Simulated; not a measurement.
# Lu5N: from a guess to a relaxed structure, part 2 of 2

The task: take a trial cell of Lu5N to zero force and stress.

DFT PBE, scalar-relativistic, plane waves, PAW.

## (5) Full relaxation

The end of the coarse run is made exact in the group found at a tolerance of 0.06 Å and reduced to its primitive cell.

input.yaml

```yaml
crystal:
  lattice:
    - [5.4564536624, 0.0, 0.0]
    - [-2.7282268312, 4.7254274862, 0.0]
    - [0.0, 0.0, 5.8429773666]
  atoms:
    - { symbol: Lu, position: [0.3333333333, 0.6666666667, 0.251725853] }
    - { symbol: Lu, position: [0.6666666667, 0.3333333333, 0.251725853] }
    - { symbol: Lu, position: [0.6666666667, 0.3333333333, 0.748274147] }
    - { symbol: Lu, position: [0.3333333333, 0.6666666667, 0.748274147] }
    - { symbol: Lu, position: [0.0, 0.0, 0.5] }
    - { symbol: "N", position: [0.0, 0.0, 0.0] }
basis:
  ecutwfc: 420
kpoints:
  mp_grid: { grid: [12, 12, 6] }
hamiltonian:
  xc: pbe
scf:
  occupations: { method: gaussian, width: 0.1 }
output:
  forces: true
  stress: true
  eigenvalues: true
relax:
  adjacent_minimum: "off"
  f_tol: 0.01
  max_steps: 80
  cell: { stress_tol: 0.05 }
```

The run is started by

```
$ dft run input.yaml --threads 1 --pin off --max-ram 2560MiB --backend cpu --events-out ev --progress --plain --runs-dir out
```

Standard output (excerpt; [...] marks lines left out):

```text
Warning: RAYON_NUM_THREADS=1 ignored (pool sized by the plan → 1); use --threads N
[...]
Pseudopotentials: kind: paw
Pseudopotential: Lu, paw, valence charge 25, recommended cutoff 420 eV (normal), Lu.paw
Pseudopotential: N, paw, valence charge 5, recommended cutoff 420 eV (normal), N.paw
Functional definition: PBE
[...]
Crystal: 6 atoms, lattice volume = 150.656 Å³
Basis set: ecut = 420 eV, 2905 PW (Γ), exchange–correlation on 80×80×80 points (8 copies of the dense FFT grid, shifted against one another)
Bands: 78, of which v1, the nominal top of the filled ones, is band 65 counted from 1 (64 counted from 0)
Symmetry: 24 space group operations
Space group: P6/mmm (ITA 191), of the structure as read, at distance tolerance 5.3e-5 Å
k-points: 76 of 864
[...]
SCF iter   1: F=—  HF=-74041.158934 eV  |F-HF|=—  |Δ(HF+E_count)|=         —  Δρ=4.73e-3  dr2=4.22e-2  ethr=1.77e-3  ⟨swp⟩=6.1  Hψ=22110  notcnv=0
[...]
       -0.000000      -0.000000       0.007240
  P = ⅓ Tr σ = -0.0019 GPa (-0.019 kbar)
--- Band table (eV; the first three rows and the last of 76) ---
[...]
--- Relaxed structure (2 steps of the walk, 2 accepted, 1 SCFs on fresh bases) ---
  F+E_penalty+E_count = -74041.13568129 eV   max|allowed force component| = 2.320e-3 eV/Å   (the final SCF, on the basis selected at the relaxed cell)
  cell:  # Å, volume = 150.6925 Å³
    - [5.458761477467644, 0.0, 0.0]
    - [-2.729380738733822, 4.727426112686855, 0.0]
    - [0.0, 0.0, 5.839459193785612]
  atoms:
    - { symbol: Lu, position: [0.3333333333333333, 0.6666666666666666, 0.2517612219304914] }
    - { symbol: Lu, position: [0.6666666666666666, 0.3333333333333333, 0.2517612219304914] }
    - { symbol: Lu, position: [0.6666666666666666, 0.3333333333333333, 0.7482387780695088] }
    - { symbol: Lu, position: [0.3333333333333333, 0.6666666666666666, 0.7482387780695088] }
    - { symbol: Lu, position: [4.115224863591147e-36, 3.5732901089767474e-36, 0.5000000000000001] }
    - { symbol: N, position: [4.289397936335358e-36, -3.431773669017272e-36, 0.0] }
```

Wall time 3 min (1 thread of Arm Neoverse V2, shared host); peak memory 0.83 GiB.

Relaxation path:

```csv
step,energy from step 1 (eV/cell),largest force component (eV/Å),pressure (GPa),volume (Å³)
1,0.0000,0.0015,0.00,150.66
2,0.0000,0.0023,0.00,150.69
3,0.0000,0.0023,0.00,150.69
```

Step 1 is the start. Step 3 repeats the geometry before it on a plane-wave basis chosen anew for that cell, so its energy need not be comparable with the rows above.

|  | before | after | change |
| --- | --- | --- | --- |
| a (Å) | 5.456 | 5.459 | 0.0 % |
| b (Å) | 5.456 | 5.459 | 0.0 % |
| c (Å) | 5.843 | 5.839 | -0.1 % |
| volume (Å³/atom) | 25.11 | 25.12 | 0.0 % |
| shortest distance (Å) | 2.901 | 2.899 | -0.1 % |
| space group (0.01 Å) | P6/mmm | P6/mmm | same |

The run keeps the 24 symmetry operations of the start, so it could not have lowered the symmetry.

## (6) Variant: ecutrho_ratio 4, dispersion d4

input.yaml

```yaml
crystal:
  lattice:
    - [5.4587614775, 0.0, 0.0]
    - [-2.7293807387, 4.7274261127, 0.0]
    - [0.0, 0.0, 5.8394591938]
  atoms:
    - { symbol: Lu, position: [0.3333333333, 0.6666666667, 0.2517612219] }
    - { symbol: Lu, position: [0.6666666667, 0.3333333333, 0.2517612219] }
    - { symbol: Lu, position: [0.6666666667, 0.3333333333, 0.7482387781] }
    - { symbol: Lu, position: [0.3333333333, 0.6666666667, 0.7482387781] }
    - { symbol: Lu, position: [0.0, 0.0, 0.5] }
    - { symbol: "N", position: [0.0, 0.0, 0.0] }
basis:
  ecutwfc: 420
  ecutrho_ratio: 4
kpoints:
  mp_grid: { grid: [12, 12, 6] }
hamiltonian:
  xc: pbe
  dispersion: d4
scf:
  occupations: { method: gaussian, width: 0.1 }
output:
  forces: true
  eigenvalues: true
  stress: true
```

The run is started by

```
$ dft run input.yaml --threads 1 --pin off --max-ram 2560MiB --backend cpu --events-out ev --progress --plain --runs-dir out
```

Standard output (excerpt; [...] marks lines left out):

```text
Warning: RAYON_NUM_THREADS=1 ignored (pool sized by the plan → 1); use --threads N
[...]
[... 4 set-up lines as earlier in the session ...]
[...]
Crystal: 6 atoms, lattice volume = 150.692 Å³
Basis set: ecut = 420 eV, 2905 PW (Γ), exchange–correlation on 80×80×80 points (8 copies of the dense FFT grid, shifted against one another)
Bands: 78, of which v1, the nominal top of the filled ones, is band 65 counted from 1 (64 counted from 0)
[... 2 set-up lines as earlier in the session ...]
k-points: 76 of 864
[...]
SCF iter   1: F=—  HF=-74042.360723 eV  |F-HF|=—  |Δ(HF+E_count)|=         —  Δρ=4.74e-3  dr2=4.26e-2  ethr=1.77e-3  ⟨swp⟩=6.1  Hψ=22376  notcnv=0
[...]
SCF iter  10: F=-74042.338463 eV  HF=-74042.338463 eV  |F-HF|=3.04e-8  |Δ(HF+E_count)|=   4.95e-9  Δρ=7.68e-6  dr2=6.36e-8  ethr=7.69e-11  ⟨swp⟩=13.5  Hψ=40905  notcnv=0
[...]
SCF converged after 10 iterations
Free energy (F): -74042.338463 eV
[...]
E sigma→0 (E₀):  -74042.318844 eV
Entropy (-TS):   -0.039238 eV (-6.540 meV/atom)
Fermi energy:    13.641027 eV
[...]
--- Forces (eV/Å), atoms counted from 1 ---
  atom   1  Lu     0.00000000    -0.00000000    -0.00406465
  atom   2  Lu    -0.00000000     0.00000000    -0.00406465
  atom   3  Lu    -0.00000000     0.00000000     0.00406465
  atom   4  Lu     0.00000000    -0.00000000     0.00406465
  atom   5  Lu    -0.00000000     0.00000000     0.00000000
  atom   6  N     -0.00000000    -0.00000000     0.00000000
[...]
--- Stress (GPa, compression-positive) ---
       -1.136664      -0.000000       0.000000
       -0.000000      -1.136664       0.000000
        0.000000       0.000000      -0.832863
  P = ⅓ Tr σ = -1.0354 GPa (-10.354 kbar)
--- Band table (eV; the first three rows and the last of 76) ---
[...]
```

Wall time 58 s (1 thread of Arm Neoverse V2, shared host); peak memory 0.81 GiB.

```
    run     ending                                     energy change  pressure (GPa)  gap (eV)  force (eV/Å)  cycles   time
 step 5  converged                                                 0             0.0      0.00          0.00       -  3 min
variant  converged  -200.5 meV/atom (offset of the dispersion model)            -1.0      0.00          0.00      10   58 s
```

Changing the dispersion term moves the energy by -200.5 meV/atom, and the pressure goes from 0.0 to -1.0 GPa. The dispersion term adds attraction between atoms and pulls the pressure down.

## (7) Outcome

The summary covers parts 1 to 2. Changes of volume or cell count from the first structure of part 1.

| quantity | value |
| --- | --- |
| symmetry at the end (tolerance 0.05 Å) | space group P6/mmm (No. 191) |
| conventional cell | a = 5.459 Å, b = 5.459 Å, c = 5.839 Å, α = 90.00°, β = 90.00°, γ = 120.00° |
| volume | 25.12 Å³/atom |
| energy over the elements (uncorrected; H, N, O, F and Cl as molecules) | +0.84 eV/atom |
| gap on the mesh | none (metal) |

**Reading.** The space group P6/mmm (No. 191) is kept, and the volume per atom shrinks by 3.1 % from the first guess. With a positive formation energy it can't be a ground state. No finished test with a distortion of lower symmetry is shown, so the end may be a saddle point. Spin-orbit coupling is left out for Lu.
